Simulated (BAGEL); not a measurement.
**CASPT2(8,8)/def2-TZVPP (density fitting with qzvpp-jkfit) run of KBr (SMILES [K][Br])**

What is the vertical singlet–triplet gap of KBr at CASPT2(8,8)/def2-TZVPP (density fitting with qzvpp-jkfit)? 

Program for the calculation: BAGEL 1.2.2.

4 further runs of the same task are left out: 1 that didn't finish, 3 set aside as unsound or not needed. Runs told in other sessions of the task aren't counted.

### Step 1. The system as given

The species is KBr (2 atoms), meant as a singlet with charge 0. As SMILES, `[K][Br]`. The shape is that of a PBE0-D4/def2-TZVP optimisation.

Bond lengths: K1–Br2 2.848 Å.

### Step 2. The energy at CASPT2(8,8)/def2-TZVPP (density fitting with qzvpp-jkfit)

File calc.json:

```json
{ "bagel": [

{
  "title": "molecule",
  "basis": "tzvpp",
  "df_basis": "qzvpp-jkfit",
  "angstrom": true,
  "geometry": [
    { "atom": "K", "xyz": [    1.227000,   -0.459700,    0.613400 ] },
    { "atom": "Br", "xyz": [   -1.197500,    0.399500,   -0.609300 ] }
  ]
},
{ "title": "hf" },
{ "title": "casscf", "nstate": 1, "nact": 8, "nclosed": 23, "maxiter": 200, "natocc": true },
{ "title": "print", "file": "orbitals.molden", "orbitals": true },
{ "title": "smith", "method": "caspt2", "ms": true, "xms": true, "sssr": true, "shift": 0.0, "ncore": 14 }

]}
```

Command:

```sh
$ BAGEL_NUM_THREADS=1 BAGEL calc.json > calc.out
```

Log:

```text
* using 1 threads per process

  ===============================================================
  ===============================================================

  *** Geometry ***

  { "atom" : "K", "xyz" : [      2.318694,     -0.868707,      1.159158 ] },
  { "atom" : "Br", "xyz" : [     -2.262947,      0.754946,     -1.151410 ] },

  Number of auxiliary basis functions:      426

  Since a DF basis is specified, we compute 2- and 3-index integrals:
    o Being stored without compression. Storage requirement is 0.022 GB

  Number of basis functions:       81
  Number of electrons      :       54

    * METHOD: MOLECULE                             0.16

  *** RHF ***

  === Nuclear Repulsion ===
   123.5589840277

      * DIIS with orbital gradients will be used.

  === RHF iteration (tzvpp) ===
      0      -3171.62229827          0.00705488           0.06
      1      -3171.65651492          0.00371598           0.05
      2      -3171.66124022          0.00033266           0.06
      3      -3171.66132109          0.00007593           0.06
      4      -3171.66132841          0.00001230           0.06
      5      -3171.66132860          0.00000268           0.06
      6      -3171.66132861          0.00000096           0.06
      7      -3171.66132862          0.00000018           0.06
      8      -3171.66132862          0.00000005           0.06
      9      -3171.66132862          0.00000001           0.06
     10      -3171.66132862          0.00000000           0.06
    * SCF iteration converged.

    * Permanent dipole moment:
           (   -3.727658,     1.321016,    -1.879896) a.u.

    * METHOD: HF                                   0.83

  ---------------------------
      CASSCF calculation
  ---------------------------

    * nstate   :      1
    * nclosed  :     23
    * nact     :      8
    * nvirt    :     50
  === CASSCF iteration (tzvpp) ===

    * Using the second-order algorithm

      0  0     -3171.66135992     1.23e-05      0.05

      1  0     -3171.66214578     3.18e-04      0.25

      2  0     -3171.67698940     1.30e-03      0.36

      3  0     -3171.69861722     5.42e-04      0.38

      4  0     -3171.70696112     3.51e-04      0.38

[... 91 lines of this table left out ...]

     51  0     -3171.72417970     2.42e-08      0.50

     52  0     -3171.72417970     9.60e-09      0.46

    * Second-order optimization converged. *

     guess   0:   closed 1111....             open ........

  === FCI iteration ===

      0  0     -3171.66100120     4.77e-03      0.00
      1  0     -3171.72179984     1.17e-03      0.00
      2  0     -3171.72411834     1.95e-04      0.00
      3  0     -3171.72417792     3.12e-05      0.00
      4  0     -3171.72417962     7.18e-06      0.00
      5  0     -3171.72417970     1.45e-06      0.00
      6  0     -3171.72417970     2.71e-07      0.00
      7  0     -3171.72417970     4.46e-08      0.00
      8  0     -3171.72417970     7.94e-09      0.00
      9  0     -3171.72417970     1.14e-09      0.00
     10  0     -3171.72417970     1.50e-10      0.00
     11  0 *   -3171.72417970     2.15e-11      0.00

     * ci vector, state   0, <S^2> = -0.0000
       2222....    -0.9819256464
       222...2.     0.0532949274

    * METHOD: CASSCF                              21.45

    * METHOD: PRINT                                0.01

  === SMITH program ===

    * freezing 14 orbitals

    * Approximate memory requirement for SMITH calulation per MPI process:
      o Storage requirement for T-amplitude, lambda, and residual is 0.01 GB
      o Storage requirement for MO integrals is 0.01 GB
    * Calculating and saving rdm4f

    * Zeroth order energy : state  0       -3.4950877853

    * CASPT2 iteration is performed using redundant basis

      ---- iteration ----

        0    -0.37577995     0.00623910      0.14
        1    -0.37718238     0.00066022      0.14
        2    -0.37721687     0.00009790      0.14
        3    -0.37721735     0.00001286      0.14
        4    -0.37721736     0.00000190      0.14
        5    -0.37721736     0.00000034      0.14

      -------------------

    * CASPT2 energy : state  0    -3172.1013970677
        reference weight              0.9128656919

    * METHOD: SMITH                                1.98

  ===============================================================
```

It took 25 s on 1 thread of Arm Neoverse V2, shared host; peak memory 0.32 GiB.

### Step 3. The triplet at the same level

File input.json:

```json
{ "bagel": [

{
  "title": "molecule",
  "basis": "tzvpp",
  "df_basis": "qzvpp-jkfit",
  "angstrom": "true",
  "geometry": [
    { "atom": "K", "xyz": [       1.227000,      -0.459700,       0.613400 ] },
    { "atom": "Br", "xyz": [      -1.197500,       0.399500,      -0.609300 ] }
  ]
},

{ "title": "hf" },

{ "title": "casscf", "nstate": 1, "nact": 8, "nclosed": 23, "nspin": 2, "maxiter": 200, "natocc": "true" },

{ "title": "print", "file": "orbitals.molden", "orbitals": "true" },

{ "title": "smith", "method": "caspt2", "ms": "true", "xms": "true", "sssr": "true", "shift": 0.0, "ncore": 14 }

]}
```

Command:

```sh
$ BAGEL_NUM_THREADS=1 BAGEL input.json > input.out
```

Log:

```text
* using 1 threads per process

  ===============================================================
  ===============================================================

  *** Geometry ***

  { "atom" : "K", "xyz" : [      2.318694,     -0.868707,      1.159158 ] },
  { "atom" : "Br", "xyz" : [     -2.262947,      0.754946,     -1.151410 ] },

  Number of auxiliary basis functions:      426

  Since a DF basis is specified, we compute 2- and 3-index integrals:
    o Being stored without compression. Storage requirement is 0.022 GB

  Number of basis functions:       81
  Number of electrons      :       54

    * METHOD: MOLECULE                             0.16

  *** RHF ***

  === Nuclear Repulsion ===
   123.5589840277

      * DIIS with orbital gradients will be used.

  === RHF iteration (tzvpp) ===
      0      -3171.62229827          0.00705488           0.06
      1      -3171.65651492          0.00371598           0.06
      2      -3171.66124022          0.00033266           0.06
      3      -3171.66132109          0.00007593           0.06
      4      -3171.66132841          0.00001230           0.06
      5      -3171.66132860          0.00000268           0.06
      6      -3171.66132861          0.00000096           0.06
      7      -3171.66132862          0.00000018           0.06
      8      -3171.66132862          0.00000005           0.06
      9      -3171.66132862          0.00000001           0.06
     10      -3171.66132862          0.00000000           0.06
    * SCF iteration converged.

    * Permanent dipole moment:
           (   -3.727658,     1.321016,    -1.879896) a.u.

    * METHOD: HF                                   0.86

  ---------------------------
      CASSCF calculation
  ---------------------------

    * nstate   :      1
    * nclosed  :     23
    * nact     :      8
    * nvirt    :     50
  === CASSCF iteration (tzvpp) ===

    * Using the second-order algorithm

      0  0     -3171.47008861     1.56e-02      0.05

      1  0     -3171.52486116     1.07e-03      0.37

      2  0     -3171.52706743     3.19e-04      0.34

      3  0     -3171.54081928     5.97e-04      0.33

      4  0     -3171.55339355     3.58e-04      0.37

[... 65 lines of this table left out ...]

     38  0     -3171.57005839     1.24e-08      0.30

     39  0     -3171.57005839     9.28e-09      0.31

    * Second-order optimization converged. *

     guess   0:   closed 111.....             open ...11...

  === FCI iteration ===

      0  0     -3171.52537620     5.03e-03      0.00
      1  0     -3171.56880581     1.06e-03      0.00
      2  0     -3171.57003867     1.39e-04      0.00
      3  0     -3171.57005800     1.89e-05      0.00
      4  0     -3171.57005838     2.74e-06      0.00
      5  0     -3171.57005839     3.95e-07      0.00
      6  0     -3171.57005839     6.07e-08      0.00
      7  0     -3171.57005839     1.11e-08      0.00
      8  0     -3171.57005839     2.28e-09      0.00
      9  0     -3171.57005839     4.40e-10      0.00
     10  0 *   -3171.57005839     8.15e-11      0.00

     * ci vector, state   0, <S^2> = 2.0000
       222aa...     0.9872153663
       22.aa2..    -0.0545703241
       a2b2a..a    -0.0542450778

    * METHOD: CASSCF                              14.69

    * METHOD: PRINT                                0.01

  === SMITH program ===

    * freezing 14 orbitals

    * Approximate memory requirement for SMITH calulation per MPI process:
      o Storage requirement for T-amplitude, lambda, and residual is 0.01 GB
      o Storage requirement for MO integrals is 0.01 GB
    * Calculating and saving rdm4f

    * Zeroth order energy : state  0       -4.3437411382

    * CASPT2 iteration is performed using redundant basis

      ---- iteration ----

        0    -0.37724302     0.00542270      0.13
        1    -0.37844760     0.00055196      0.13
        2    -0.37848177     0.00009902      0.14
        3    -0.37848245     0.00001204      0.14
        4    -0.37848247     0.00000297      0.14
        5    -0.37848248     0.00000043      0.14

      -------------------

    * CASPT2 energy : state  0    -3171.9485408665
        reference weight              0.9098875867

    * METHOD: SMITH                                1.82

  ===============================================================
```

Run time: 18 s. Hardware: 1 thread of Arm Neoverse V2, shared host; peak memory 0.24 GiB.

### Step 4. Outcome

At CASPT2(8,8)/def2-TZVPP (density fitting with qzvpp-jkfit), 14 core orbitals frozen:

| quantity | value |
| --- | --- |
| singlet: total energy | -3172.10140 Eh |
| triplet: total energy | -3171.94854 Eh |
| vertical energy of the triplet above the singlet | 4.159 eV |

In words: At this shape the triplet lies 4.16 eV (96 kcal/mol) above the singlet.
